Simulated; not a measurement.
# GaCO (doublet): the correlation ladder, cc-pVDZ

The task here is to estimate one member of a computed series from the others.

Program: an electronic-structure code, Gaussian basis. Level of theory: cc-pVDZ, core rule «outside noble gas», up to 16 orbitals frozen. These are calculated values, not measurements.

To be run: UHF; CCSD(T) on ROHF; CCSD(T) on UHF; BCCD(T) on ROHF; CISD as a restricted active space (open shells left free, so some higher excitations enter); CCSDT(Q) on ROHF; CCSDT(Q) on UHF.

35 further runs of the same task are left out: 8 for a known fault of the program, 15 that didn't finish, 12 set aside as unsound or not needed. Runs told in other sessions of the task aren't counted.

## The system

The geometry is a PBE0/def2-TZVP stationary point (not a proven minimum). No spin-orbit coupling is included. The filled d shell of Ga may be among the frozen orbitals whatever the setting's name suggests.

3 atoms, charge 0, spin multiplicity 2.

Atoms are counted from 1 here; the program's logs count them from 0.

Bond lengths: C1–Ga2 1.956 Å, Ga2–O3 1.649 Å. Angles: C1–Ga2–O3 180.0°.

Set-up of the first run:

Input file in.yaml:

```yaml
crystal:
  periodic: [false, false, false]
  atoms:
    - {symbol: C, position_ang: [0.000000, 0.000000, 1.853700]}
    - {symbol: Ga, position_ang: [0.000000, 0.000000, -0.102300]}
    - {symbol: O, position_ang: [0.000000, 0.000000, -1.751400]}
basis:
  gaussian: {orbitals: cc-pVDZ}
magnetization: {spin_polarized: true, initial_magnetization: 1}
hamiltonian: {xc: hf}
output: {orbitals: {seedname: orbitals}}
```

On the command line:

```bash
> dft run in.yaml --threads 1 --pin off --events-out ev --progress --plain --max-ram 2393MiB
```

Among the steps run: UHF; CCSD(T) on ROHF; CCSD(T) on UHF; BCCD(T) on ROHF; CISD as a restricted active space (open shells left free, so some higher excitations enter); CCSDT(Q) on ROHF; CCSDT(Q) on UHF.

One of the session's tables, all rows but one given; the rest of the session is left out.

| method | from RCCSDT(Q) (kcal/mol) |
| --- | --- |
| ROHF | +239.14 |
| RMP2 | +25.19 |
| UMP2 | +25.04 |
| RCCSD | +14.71 |
| UCCSD | ? |
| RCCSD(T) | +2.65 |
| UCCSD(T) | +2.02 |
| BCCD(T) | +2.55 |
| RCCSDT | +0.97 |
| UCCSDT | +1.14 |
| RCCSDT(Q) | 0 |
| UCCSDT(Q) | -3.91 |

Q: Estimate the row for UCCSD from the others.

As computed: from RCCSDT(Q) (kcal/mol): +13.85. In the column «from RCCSDT(Q) (kcal/mol)» it lies between RCCSD(T) (+2.65) and RCCSD (+14.71).

Not comparable, so not listed: CISD as a restricted active space (open shells left free, so some higher excitations enter) (they don't share determinant, frozen orbitals or solution with the rows shown, or repeat one).

Caveats from the session: The determinant of HF (⟨S²⟩ 1.78) is far from a pure spin state, so its energy mixes those of several spin states; that is harmless only where they are near-degenerate. The determinant of CCSD(T) (⟨S²⟩ 1.49) is far from a pure spin state, so its energy mixes those of several spin states; high orders of coupled cluster remove much of that, low ones don't. The determinant of CCSDT(Q) (⟨S²⟩ 1.49) is far from a pure spin state, so its energy mixes those of several spin states; high orders of coupled cluster remove much of that, low ones don't. Left out of the table: UHF (another determinant or state than the rows shown). Warnings: spin contamination; coupled cluster took another determinant than the lowest; large T1 diagnostic. Restricted and unrestricted rows rest on different reference determinants; a gap between their highest levels can come from leftover correlation error, from unlike frozen cores or from another state. Warnings in the runs' records: large orbital response.

Run times: 7 timed runs behind this (inputs of 3 atoms) took 8 s to 3.3 min of wall time each (median 27 s), on one thread of Arm Neoverse V2. Among them: BCCD(T)/cc-pVDZ, 24 s; CCSD(T)/cc-pVDZ (2 runs), 27 to 52 s each; CCSDT(Q)/cc-pVDZ (2 runs), 77 s to 3.3 min each. This isn't a like-for-like benchmark. The hosts were shared with other jobs. The program was a development build.
